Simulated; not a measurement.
# NbCr3: a trial structure relaxed

Aim: relax NbCr3 from this start, ReO3 type (Pm-3m, No. 221), and see where it ends.

Program: an electronic-structure code. Level of theory: DFT PBE, scalar-relativistic, plane waves, PAW. These are calculated values, not measurements.

1 further run of the same task is left out (it didn't finish).

**1. The structure to begin with**

The structure is cubic, space group Pm-3m (No. 221). The conventional cell has a = 3.908 Å, b = 3.908 Å, c = 3.908 Å, α = 90.00°, β = 90.00°, γ = 90.00°. Nb (site symmetry m-3m) is surrounded by 6 Cr at 1.95 Å. Cr (site symmetry 4/mmm) is surrounded by 2 Nb at 1.95 Å.

As a file:

```
CELL_PARAMETERS angstrom
3.90779 0.00000 0.00000
0.00000 3.90779 0.00000
0.00000 0.00000 3.90779
ATOMIC_POSITIONS crystal
Nb 0.00000 0.00000 0.00000
Cr 0.50000 0.00000 0.00000
Cr 0.00000 0.50000 0.00000
Cr 0.00000 0.00000 0.50000
```

**2. A first look at the start**

Input file input.yaml:

```yaml
crystal:
  lattice:
    - [3.9077872489, 0.0, 0.0]
    - [0.0, 3.9077872489, 0.0]
    - [0.0, 0.0, 3.9077872489]
  atoms:
    - { symbol: Nb, position: [0.0, 0.0, 0.0] }
    - { symbol: Cr, position: [0.5, 0.0, 0.0], spin: 3.0 }
    - { symbol: Cr, position: [0.0, 0.5, 0.0], spin: 3.0 }
    - { symbol: Cr, position: [0.0, 0.0, 0.5], spin: 3.0 }
basis:
  ecutwfc: 420
kpoints:
  mp_grid: { grid: [6, 6, 6] }
hamiltonian:
  xc: pbe
scf:
  occupations: { method: gaussian, width: 0.1 }
  lower_state_search: "off"
output:
  forces: true
  stress: true
  eigenvalues: true
  populations: true
magnetization:
  spin_polarized: true
```

The run is started by

```sh
dft run input.yaml --threads 1 --pin off --max-ram 2560MiB --backend cpu --events-out ev --progress --plain --runs-dir out
```

Standard output, cut to the lines that bear on the results:

```text
[...]
SCF converged after 17 iterations
Magnetization: -0.0000 μB (27.5000 up, 27.5000 down)
Absolute magnetization: 0.0000 μB (∫|ρ↑−ρ↓|, with the PAW one-centre terms)
Spin contamination: 0.0000 ħ² per cell (⟨S²⟩ above its minimum at these occupations)
Per-site moments (μB) at R_I (Å): [(-8.662570798009087e-8, 0.8059811200856251), (-2.2293880332560363e-6, 0.8059811200856251), (-2.229388033314667e-6, 0.8059811200856251), (-2.229388033306151e-6, 0.8059811200856251)]
Free energy (F): -14669.121949 eV
[...]
E sigma→0 (E₀):  -14669.112552 eV
Entropy (-TS):   -0.018794 eV (-4.699 meV/atom)
Fermi energy:    15.884053 eV
[...]
--- Forces (eV/Å), atoms counted from 1 ---
  atom   1  Nb    -0.00000000    -0.00000000    -0.00000000
  atom   2  Cr     0.00000000    -0.00000000     0.00000000
  atom   3  Cr     0.00000000    -0.00000000     0.00000000
  atom   4  Cr     0.00000000     0.00000000    -0.00000000
[...]
--- Stress (GPa, compression-positive) ---
       76.527655       0.000000       0.000000
        0.000000      76.527655       0.000000
        0.000000       0.000000      76.527655
  P = ⅓ Tr σ = 76.5277 GPa (765.277 kbar)
--- Band table (eV; the first three rows and the last of 40) ---
[...]
--- Löwdin populations: 4 sites ---
  site symbol       q [e]    m [muB]
     0     Nb     13.1084    -0.0000
     1     Cr     13.8972    -0.0000
     2     Cr     13.8972    -0.0000
     3     Cr     13.8972    -0.0000
  spilling = 0.003635 (of n_electrons = 55.000000)
```

Wall time 11 s (1 thread of Arm Neoverse V1, shared host); peak memory 0.37 GiB.

By site:

```csv
atom,Löwdin electrons
Nb1,13.11
Cr2,13.90
Cr3,13.90
Cr4,13.90
```

The Löwdin counts miss 0.20 of the 55 electrons, which the atomic orbitals do not span, so they are no charges.

The probe gives pressure 76.5 GPa, largest force 0.00 eV/Å, gap on this mesh none (metal). With stress or forces this large, a rough relaxation on a coarse mesh goes ahead of the careful one.

**3. A loose first relaxation**

Input file input.yaml:

```yaml
crystal:
  lattice:
    - [3.9077872489, 0.0, 0.0]
    - [0.0, 3.9077872489, 0.0]
    - [0.0, 0.0, 3.9077872489]
  atoms:
    - { symbol: Nb, position: [0.0, 0.0, 0.0] }
    - { symbol: Cr, position: [0.5, 0.0, 0.0] }
    - { symbol: Cr, position: [0.0, 0.5, 0.0] }
    - { symbol: Cr, position: [0.0, 0.0, 0.5] }
basis:
  ecutwfc: 420
kpoints:
  mp_grid: { grid: [4, 4, 4] }
hamiltonian:
  xc: pbe
scf:
  occupations: { method: gaussian, width: 0.1 }
  lower_state_search: "off"
output:
  forces: true
  stress: true
  eigenvalues: true
relax:
  adjacent_minimum: "off"
  f_tol: 0.04
  max_steps: 70
  cell: { stress_tol: 0.4 }
```

The run is started by

```sh
dft run input.yaml --threads 1 --pin off --max-ram 2560MiB --backend cpu --events-out ev --progress --plain --runs-dir out
```

Standard output:

```text
Warning: RAYON_NUM_THREADS=1 ignored (pool sized by the plan → 1); use --threads N
Engine: dft, aarch64-unknown-linux-gnu
Pseudopotentials: kind: paw
Pseudopotential: Nb, paw, valence charge 13, recommended cutoff 420 eV (normal), Nb.paw
Pseudopotential: Cr, paw, valence charge 14, recommended cutoff 420 eV (normal), Cr.paw
Functional definition: PBE
  parameter kappa = 0.804
  parameter beta = 0.06672455060314922
  exchange = pbe_x(kappa = kappa, mu = beta*pi^2/3)
  correlation = pbe_c(beta = beta)
Crystal: 4 atoms, lattice volume = 59.675 Å³
Basis set: ecut = 420 eV, 1189 PW (Γ), exchange–correlation on 54×54×54 points (8 copies of the dense FFT grid, shifted against one another)
Bands: 33, of which v1, the nominal top of the filled ones, is band 28 counted from 1 (27 counted from 0)
Symmetry: 48 space group operations
Space group: Pm-3m (ITA 221), of the structure as read, at distance tolerance 3.9e-5 Å
k-points: 10 of 64
Non-local potential: Nb, projectors of the file, l = 0: 3, l = 1: 2, l = 2: 2, l = 3: 1
Non-local potential: Cr, projectors of the file, l = 0: 3, l = 1: 2, l = 2: 3, l = 3: 1
PAW form: soft (Blöchl's): semilocal exchange-correlation on the pseudo side does not see the compensation charge
PAW one-centre angular grid: Nb, 590 points (default); XC on 64 Gauss nodes
PAW one-centre angular grid: Cr, 590 points (default); XC on 64 Gauss nodes
Initial density: superposition of atomic densities (neutral atoms: chi_scale 0, normalization atom), corrected by the library's trained network
Initial wavefunctions: pseudopotential atomic-orbital guess
Functional: x = pbe(κ = 0.804, μ = 0.2195149727645171), c = pbe(β = 0.06672455060314922)
SCF iter   1: F=—  HF=-14669.475910 eV  |F-HF|=—  |Δ(HF+E_count)|=         —  Δρ=4.87e-2  dr2=1.24e0  ethr=1.77e-3  ⟨swp⟩=5.1  Hψ=1190  notcnv=0
preconditioner: auto → LDOS  [metal: Δε(μ)=0.071 eV  Ē_g=3.540 eV  σ=0.100 eV  W_gap=0.37  n_scr=18 (ndim 8)  ℏωp=23.1 eV  f_vac=0.038  D(μ)=7.66/eV (n_scr^D=92)  β→1.0]
SCF iter   2: F=—  HF=-14669.294454 eV  |F-HF|=—  |Δ(HF+E_count)|=   1.81e-1  Δρ=3.09e-2  dr2=4.33e-1  ethr=1.77e-3  ⟨swp⟩=2.3  Hψ=627  notcnv=0  defer=5
SCF iter   3: F=—  HF=-14669.178395 eV  |F-HF|=—  |Δ(HF+E_count)|=   1.16e-1  Δρ=7.04e-3  dr2=3.45e-2  ethr=7.88e-4  ⟨swp⟩=2.0  Hψ=499  notcnv=0  defer=4
SCF iter   4: F=—  HF=-14669.173295 eV  |F-HF|=—  |Δ(HF+E_count)|=   5.10e-3  Δρ=2.21e-3  dr2=2.09e-3  ethr=6.28e-5  ⟨swp⟩=1.8  Hψ=430  notcnv=0  defer=4
SCF iter   5: F=—  HF=-14669.172936 eV  |F-HF|=—  |Δ(HF+E_count)|=   3.59e-4  Δρ=3.73e-4  dr2=8.30e-5  ethr=3.79e-6  ⟨swp⟩=2.0  Hψ=431  notcnv=0  defer=4
SCF iter   6: F=—  HF=-14669.173008 eV  |F-HF|=—  |Δ(HF+E_count)|=   7.15e-5  Δρ=1.49e-4  dr2=8.78e-6  ethr=1.51e-7  ⟨swp⟩=2.0  Hψ=568  notcnv=0  defer=4
SCF iter   7: F=—  HF=-14669.173006 eV  |F-HF|=—  |Δ(HF+E_count)|=   1.52e-6  Δρ=6.50e-5  dr2=1.77e-6  ethr=1.60e-8  ⟨swp⟩=2.0  Hψ=563  notcnv=0  defer=4
SCF iter   8: F=-14669.173006 eV  HF=-14669.173006 eV  |F-HF|=4.11e-8  |Δ(HF+E_count)|=   3.73e-7  Δρ=1.18e-5  dr2=5.99e-8  ethr=1.82e-10  ⟨swp⟩=5.5  Hψ=1368  notcnv=0
SCF 1 converged in 8 iterations: F = -14669.173006 eV  dr2 = 5.99e-8
relax step   1: F+E_penalty+E_count = -14669.17300604 eV  Δ(F+E_penalty+E_count) = +0.000e0 eV  max|allowed force component| = 6.784e-29 eV/Å  Δτ_max = 0.0000 Å  P = +77.490 GPa  Ω = 59.675 Å³  (8 SCF iters, dr2 threshold 1.00e-7 eV, accepted)
Crystal: 4 atoms, lattice volume = 68.835 Å³
Basis set: ecut = 420 eV, 1357 PW (Γ), exchange–correlation on 54×54×54 points (8 copies of the dense FFT grid, shifted against one another)
Initial density: handed on by an earlier stage of this run
Initial wavefunctions: those handed on with the density
iter 1 solved again at ethr=8.99e-4 eV; its pass at ethr=3.10e-3 eV (dr2=4.95e-1 eV) is discarded
SCF iter   1: F=—  HF=-14672.512317 eV  |F-HF|=—  |Δ(HF+E_count)|=         —  Δρ=1.91e-2  dr2=5.00e-1  ethr=8.99e-4  ⟨swp⟩=1.0  Hψ=1658  notcnv=0
preconditioner: auto → LDOS  [insulator: Δε(μ)=0.127 eV  Ē_g=3.029 eV  σ=0.100 eV  W_gap=0.63  n_scr=18 (ndim 8)  ℏωp=21.5 eV  f_vac=0.065  D(μ)=4.59/eV (n_scr^D=56)  ε∞_Penn≈51.2  β→1.0]
SCF iter   2: F=—  HF=-14672.579419 eV  |F-HF|=—  |Δ(HF+E_count)|=   6.71e-2  Δρ=2.79e-2  dr2=9.15e-1  ethr=8.99e-4  ⟨swp⟩=2.9  Hψ=658  notcnv=0
SCF iter   3: F=—  HF=-14672.399777 eV  |F-HF|=—  |Δ(HF+E_count)|=   1.80e-1  Δρ=3.42e-3  dr2=5.33e-3  ethr=8.99e-4  ⟨swp⟩=2.2  Hψ=585  notcnv=0  defer=2
SCF iter   4: F=—  HF=-14672.399183 eV  |F-HF|=—  |Δ(HF+E_count)|=   5.94e-4  Δρ=1.91e-3  dr2=2.12e-3  ethr=9.70e-6  ⟨swp⟩=2.1  Hψ=601  notcnv=0  defer=2
SCF iter   5: F=—  HF=-14672.399089 eV  |F-HF|=—  |Δ(HF+E_count)|=   9.40e-5  Δρ=9.64e-4  dr2=5.66e-4  ethr=3.85e-6  ⟨swp⟩=2.0  Hψ=360  notcnv=0  defer=2
SCF iter   6: F=—  HF=-14672.399033 eV  |F-HF|=—  |Δ(HF+E_count)|=   5.67e-5  Δρ=2.87e-4  dr2=5.65e-5  ethr=1.03e-6  ⟨swp⟩=2.0  Hψ=417  notcnv=0  defer=2
SCF iter   7: F=—  HF=-14672.399019 eV  |F-HF|=—  |Δ(HF+E_count)|=   1.30e-5  Δρ=3.83e-5  dr2=8.69e-7  ethr=1.03e-7  ⟨swp⟩=2.0  Hψ=440  notcnv=0  defer=2
SCF iter   8: F=-14672.399020 eV  HF=-14672.399020 eV  |F-HF|=5.82e-8  |Δ(HF+E_count)|=   2.75e-7  Δρ=9.34e-6  dr2=6.96e-8  ethr=7.27e-10  ⟨swp⟩=6.5  Hψ=1318  notcnv=0
SCF 2 converged in 8 iterations: F = -14672.399020 eV  dr2 = 6.96e-8
relax step   2: F+E_penalty+E_count = -14672.39901970 eV  Δ(F+E_penalty+E_count) = -3.226e0 eV  max|allowed force component| = 1.091e-29 eV/Å  Δτ_max = 0.0000 Å  P = +37.608 GPa  Ω = 68.835 Å³  energy of the carried Pulay correction = -5.036e-3 eV  (8 SCF iters, dr2 threshold 4.00e-7 eV, accepted)
Crystal: 4 atoms, lattice volume = 78.887 Å³
Basis set: ecut = 420 eV, 1551 PW (Γ), exchange–correlation on 54×54×54 points (8 copies of the dense FFT grid, shifted against one another)
iter 1 solved again at ethr=1.23e-3 eV; its pass at ethr=3.10e-3 eV (dr2=6.79e-1 eV) is discarded
SCF iter   1: F=—  HF=-14674.002613 eV  |F-HF|=—  |Δ(HF+E_count)|=         —  Δρ=2.05e-2  dr2=6.88e-1  ethr=1.23e-3  ⟨swp⟩=1.0  Hψ=1678  notcnv=0
preconditioner: auto → LDOS  [metal: Δε(μ)=0.078 eV  Ē_g=2.525 eV  σ=0.100 eV  W_gap=0.40  n_scr=26 (ndim 8)  ℏωp=20.1 eV  f_vac=0.080  D(μ)=4.90/eV (n_scr^D=56)  β→1.0]
SCF iter   2: F=—  HF=-14674.307150 eV  |F-HF|=—  |Δ(HF+E_count)|=   3.05e-1  Δρ=4.84e-2  dr2=2.94e0  ethr=1.23e-3  ⟨swp⟩=3.2  Hψ=775  notcnv=0  recentre
SCF iter   3: F=—  HF=-14673.881828 eV  |F-HF|=—  |Δ(HF+E_count)|=   4.25e-1  Δρ=7.00e-3  dr2=6.60e-2  ethr=1.23e-3  ⟨swp⟩=2.4  Hψ=647  notcnv=0  defer=1
SCF iter   4: F=—  HF=-14673.871667 eV  |F-HF|=—  |Δ(HF+E_count)|=   1.02e-2  Δρ=1.05e-3  dr2=6.14e-4  ethr=1.20e-4  ⟨swp⟩=2.0  Hψ=413  notcnv=0  defer=1
SCF iter   5: F=—  HF=-14673.871826 eV  |F-HF|=—  |Δ(HF+E_count)|=   1.59e-4  Δρ=3.94e-4  dr2=2.13e-4  ethr=1.12e-6  ⟨swp⟩=2.1  Hψ=462  notcnv=0  defer=1
SCF iter   6: F=—  HF=-14673.871533 eV  |F-HF|=—  |Δ(HF+E_count)|=   2.93e-4  Δρ=1.44e-4  dr2=2.05e-5  ethr=3.87e-7  ⟨swp⟩=2.0  Hψ=406  notcnv=0  defer=1
SCF iter   7: F=—  HF=-14673.871532 eV  |F-HF|=—  |Δ(HF+E_count)|=   1.45e-6  Δρ=2.52e-5  dr2=7.33e-7  ethr=3.72e-8  ⟨swp⟩=2.1  Hψ=435  notcnv=0  defer=1
SCF iter   8: F=-14673.871532 eV  HF=-14673.871532 eV  |F-HF|=2.10e-9  |Δ(HF+E_count)|=   1.68e-8  Δρ=2.75e-6  dr2=3.48e-9  ethr=7.27e-10  ⟨swp⟩=6.1  Hψ=1265  notcnv=0
SCF 3 converged in 8 iterations: F = -14673.871532 eV  dr2 = 3.48e-9
relax step   3: F+E_penalty+E_count = -14673.87153158 eV  Δ(F+E_penalty+E_count) = -1.473e0 eV  max|allowed force component| = 6.916e-29 eV/Å  Δτ_max = 0.0000 Å  P = +11.834 GPa  Ω = 78.887 Å³  energy of the carried Pulay correction = -9.805e-3 eV  (8 SCF iters, dr2 threshold 4.00e-7 eV, accepted)
[... 12 lines left out ...]
relax step   4: F+E_penalty+E_count = -14674.10625482 eV  Δ(F+E_penalty+E_count) = -2.347e-1 eV  max|allowed force component| = 2.235e-29 eV/Å  Δτ_max = 0.0000 Å  P = +2.027 GPa  Ω = 84.544 Å³  energy of the carried Pulay correction = -1.220e-2 eV  (7 SCF iters, dr2 threshold 4.00e-7 eV, accepted)
[... 11 lines left out ...]
relax step   5: F+E_penalty+E_count = -14674.11427322 eV  Δ(F+E_penalty+E_count) = -8.018e-3 eV  max|allowed force component| = 1.302e-29 eV/Å  Δτ_max = 0.0000 Å  P = -0.044 GPa  Ω = 85.946 Å³  energy of the carried Pulay correction = -1.277e-2 eV  (6 SCF iters, dr2 threshold 4.00e-7 eV, accepted)
[... 13 lines left out ...]
relax step   6: F+E_penalty+E_count = -14674.29861316 eV  Δ(F+E_penalty+E_count) = -1.843e-1 eV  max|allowed force component| = 1.121e-29 eV/Å  Δτ_max = 0.0000 Å  P = +3.745 GPa  Ω = 85.946 Å³  stress off target by 3.74e0 GPa  SCF on the basis re-selected at this cell (its energy is not comparable with the rows above)  (8 SCF iters)
[... 11 lines left out ...]
relax step   7: F+E_penalty+E_count = -14674.33820755 eV  Δ(F+E_penalty+E_count) = -3.959e-2 eV  max|allowed force component| = 2.735e-29 eV/Å  Δτ_max = 0.0000 Å  P = +1.138 GPa  Ω = 88.630 Å³  energy of the carried Pulay correction = -6.576e-4 eV  (6 SCF iters, dr2 threshold 4.00e-7 eV, accepted)
[... 11 lines left out ...]
relax step   8: F+E_penalty+E_count = -14674.34243555 eV  Δ(F+E_penalty+E_count) = -4.228e-3 eV  max|allowed force component| = 7.126e-29 eV/Å  Δτ_max = 0.0000 Å  P = +0.045 GPa  Ω = 89.908 Å³  energy of the carried Pulay correction = -1.089e-3 eV  (6 SCF iters, dr2 threshold 4.00e-7 eV, accepted)
iter 1 solved again at ethr=6.17e-8 eV; its pass at ethr=3.10e-3 eV (dr2=3.39e-5 eV) is discarded
SCF iter   1: F=—  HF=-14674.340909 eV  |F-HF|=—  |Δ(HF+E_count)|=         —  Δρ=3.94e-4  dr2=3.98e-6  ethr=6.17e-8  ⟨swp⟩=4.3  Hψ=2310  notcnv=0
preconditioner: auto → LDOS  [metal: Δε(μ)=0.085 eV  Ē_g=2.232 eV  σ=0.100 eV  W_gap=0.44  n_scr=26 (ndim 8)  ℏωp=18.8 eV  f_vac=0.085  D(μ)=6.93/eV (n_scr^D=80)  β→1.0]
SCF iter   2: F=—  HF=-14674.343297 eV  |F-HF|=—  |Δ(HF+E_count)|=   2.39e-3  Δρ=9.59e-5  dr2=8.64e-6  ethr=7.24e-9  ⟨swp⟩=4.0  Hψ=748  notcnv=0
SCF iter   3: F=—  HF=-14674.343296 eV  |F-HF|=—  |Δ(HF+E_count)|=   1.05e-6  Δρ=3.75e-5  dr2=1.10e-6  ethr=7.24e-9  ⟨swp⟩=3.0  Hψ=688  notcnv=0
SCF iter   4: F=—  HF=-14674.343296 eV  |F-HF|=—  |Δ(HF+E_count)|=   8.96e-8  Δρ=1.18e-5  dr2=1.61e-7  ethr=2.00e-9  ⟨swp⟩=2.0  Hψ=441  notcnv=0
SCF iter   5: F=—  HF=-14674.343296 eV  |F-HF|=—  |Δ(HF+E_count)|=   2.04e-8  Δρ=6.55e-6  dr2=3.54e-8  ethr=2.93e-10  ⟨swp⟩=2.0  Hψ=412  notcnv=0
SCF iter   6: F=-14674.343296 eV  HF=-14674.343296 eV  |F-HF|=7.28e-10  |Δ(HF+E_count)|=  2.80e-10  Δρ=1.01e-6  dr2=9.87e-10  ethr=4.65e-12  ⟨swp⟩=3.1  Hψ=1186  notcnv=0
SCF 9 converged in 6 iterations: F = -14674.343296 eV  dr2 = 9.87e-10
relax step   9: F+E_penalty+E_count = -14674.34329570 eV  Δ(F+E_penalty+E_count) = -8.602e-4 eV  max|allowed force component| = 1.216e-29 eV/Å  Δτ_max = 0.0000 Å  P = +0.038 GPa  Ω = 89.908 Å³  stress off target by 3.75e-2 GPa  SCF on the basis re-selected at this cell (its energy is not comparable with the rows above)  (6 SCF iters)
basis re-selected at this cell: Δ(F+E_penalty+E_count) = -8.602e-4 eV, ΔP = -0.007 GPa vs the last step (what re-selecting the basis moved, of the pressure what is left beyond the Pulay correction that the steps carried, after the strain that the cell walked since its last selection, with what the two solves' SCF thresholds leave and, on support functions, any second-order correction that the steps lacked; it is no measure of the basis error at this ecutwfc). This SCF's stress stands 3.75e-2 GPa from its target on what of the cell is left free (relax.cell.stress_tol is 4.00e-1 GPa) and its largest allowed force component is 1.22e-29 eV/Å (relax.f_tol is 4.00e-2 eV/Å): within both
SCF converged after 6 iterations
Free energy (F): -14674.343296 eV
Harris-Foulkes:  -14674.343296 eV  (|F-HF|=7.28e-10)
Internal energy: -14674.308634 eV  (E = F + TS)
E sigma→0 (E₀):  -14674.325965 eV
Entropy (-TS):   -0.034662 eV (-8.665 meV/atom)
Fermi energy:    9.152276 eV
--- Per-component energies (eV) ---
  E_band       = -1029.147559
  E_kinetic    = 1429.772362
  E_local      = -7748.911540  (includes V_loc(G=0)·N_el)
  E_nonlocal   = 373.996629
  E_hartree    = 3249.052792
  E_xc         = -587.859333
  E_vxc        = -738.399302  (∫ρ·V_xc dr)
  E_paw        = -6669.144688  (= ΣΔE_a)
  E_vpaw       = -843.715639  (= ΣTr[D̂ρ^β])
  E_aug_tail   = 0.001104  (compensation charges beyond the density's cutoff)
  E_ewald      = -4721.215961
  E_smearing   = -0.034662  (= −TS)
  E_closure    = -0.000000  (closes the sum)
  Σ components = -14674.343296   (vs F -14674.343296, Δ=0.00e0)
--- Forces (eV/Å), atoms counted from 1 ---
  atom   1  Nb    -0.00000000     0.00000000     0.00000000
  atom   2  Cr    -0.00000000    -0.00000000    -0.00000000
  atom   3  Cr     0.00000000    -0.00000000    -0.00000000
  atom   4  Cr     0.00000000     0.00000000    -0.00000000
  max |Σ_I F_I| component: 1.87e-29 eV/Å
--- Stress (GPa, compression-positive) ---
        0.037508       0.000000       0.000000
        0.000000       0.037508      -0.000000
        0.000000      -0.000000       0.037508
  P = ⅓ Tr σ = 0.0375 GPa (0.375 kbar)
--- Band table (eV; the first three rows and the last of 10) ---
  k-point 0: bands = ["-62.4029", "-62.3841", "-62.3841", "-44.9296", "-33.9944", "-33.9944", "-33.9944", "-33.7334", "-33.7334", "-33.7334", "-33.7322", "-33.7322", "-33.7322", "-21.0793", "-21.0793", "-21.0793", "4.5428", "5.4405", "5.4405", "5.4405", "5.5454", "5.5454", "7.8764", "8.1960", "8.1960", "9.4810", "9.4810", "9.4810", "9.9771", "9.9771", "9.9771", "10.1430", "12.0577"]
  k-point 1: bands = ["-62.4004", "-62.3862", "-62.3841", "-44.9441", "-33.9917", "-33.9917", "-33.9230", "-33.7371", "-33.7353", "-33.7353", "-33.7328", "-33.7328", "-33.7325", "-21.2225", "-21.0835", "-21.0835", "4.9860", "5.4820", "5.5863", "5.7868", "5.7868", "6.2785", "8.0395", "8.1303", "8.4252", "9.2335", "9.2335", "9.4049", "9.5047", "9.5047", "9.9434", "9.9774", "10.2139"]
  k-point 2: bands = ["-62.3967", "-62.3894", "-62.3841", "-44.9584", "-33.9888", "-33.9888", "-33.8460", "-33.7455", "-33.7376", "-33.7376", "-33.7328", "-33.7328", "-33.7327", "-21.3651", "-21.0877", "-21.0877", "5.5058", "5.5250", "5.6263", "6.2678", "6.2678", "7.2707", "7.6557", "8.5560", "8.5560", "8.6047", "8.7867", "9.3272", "9.4291", "9.4291", "9.4896", "9.6085", "9.9777"]
  k-point 9: bands = ["-62.3894", "-62.3894", "-62.3894", "-45.0156", "-33.8758", "-33.8758", "-33.7868", "-33.7670", "-33.7670", "-33.7670", "-33.7089", "-33.7089", "-33.7089", "-21.3824", "-21.3824", "-21.3824", "7.5441", "7.5441", "7.5441", "7.8215", "7.8215", "7.8215", "7.9824", "8.5252", "8.5252", "8.5252", "9.3797", "9.3797", "9.3797", "9.7441", "9.7441", "9.9755", "9.9755"]
--- Relaxed structure (7 steps of the walk, 7 accepted, 2 SCFs on fresh bases) ---
  F+E_penalty+E_count = -14674.34329570 eV   max|allowed force component| = 1.216e-29 eV/Å   (the final SCF, on the basis selected at the relaxed cell)
  cell:  # Å, volume = 89.9080 Å³
    - [4.4798776621136875, 1.0913603018194335e-33, -3.8518598887744713e-34]
    - [-1.4765462906968807e-33, 4.4798776621136875, -6.419766481290786e-35]
    - [1.2839532962581574e-34, -6.419766481290786e-35, 4.4798776621136875]
  atoms:
    - { symbol: Nb, position: [7.80336513834458e-34, 1.6428137133372805e-35, -4.1070342833557266e-36] }
    - { symbol: Cr, position: [0.49999999999999994, 9.856882280020295e-35, -2.053517141667404e-35] }
    - { symbol: Cr, position: [-5.01058182567271e-34, 0.49999999999999994, -4.107034283325842e-36] }
    - { symbol: Cr, position: [-3.039205369669881e-34, -6.571254853348067e-35, 0.49999999999999994] }
```

Run time: 18 s. Hardware: 1 thread of Arm Neoverse V1, shared host; peak memory 0.35 GiB.

Relaxation path:

| step | E - E(step 1) (eV/cell) | largest force component (eV/Å) | pressure (GPa) | volume (Å³) |
| --- | --- | --- | --- | --- |
| 1 | 0.0000 | 0.0000 | 77.49 | 59.68 |
| 2 | -3.2260 | 0.0000 | 37.61 | 68.83 |
| 3 | -4.6985 | 0.0000 | 11.83 | 78.89 |
| 4 | -4.9332 | 0.0000 | 2.03 | 84.54 |
| 5 | -4.9413 | 0.0000 | -0.04 | 85.95 |
| 6 | -5.1256 | 0.0000 | 3.74 | 85.95 |
| 7 | -5.1652 | 0.0000 | 1.14 | 88.63 |
| 8 | -5.1694 | 0.0000 | 0.04 | 89.91 |
| 9 | -5.1703 | 0.0000 | 0.04 | 89.91 |

Step 1 is the start. Steps 6, 9 each repeat the geometry before them on a plane-wave basis chosen anew, so the energy can jump there without any move.

|  | before | after | change |
| --- | --- | --- | --- |
| a (Å) | 3.908 | 4.480 | +14.6 % |
| b (Å) | 3.908 | 4.480 | +14.6 % |
| c (Å) | 3.908 | 4.480 | +14.6 % |
| volume (Å³/atom) | 14.92 | 22.48 | +50.7 % |
| shortest distance (Å) | 1.954 | 2.240 | +14.6 % |
| space group (0.01 Å) | Pm-3m | Pm-3m | same |

The run keeps the 48 symmetry operations of the start, so it could not have lowered the symmetry.

[end of part 1 of 3]
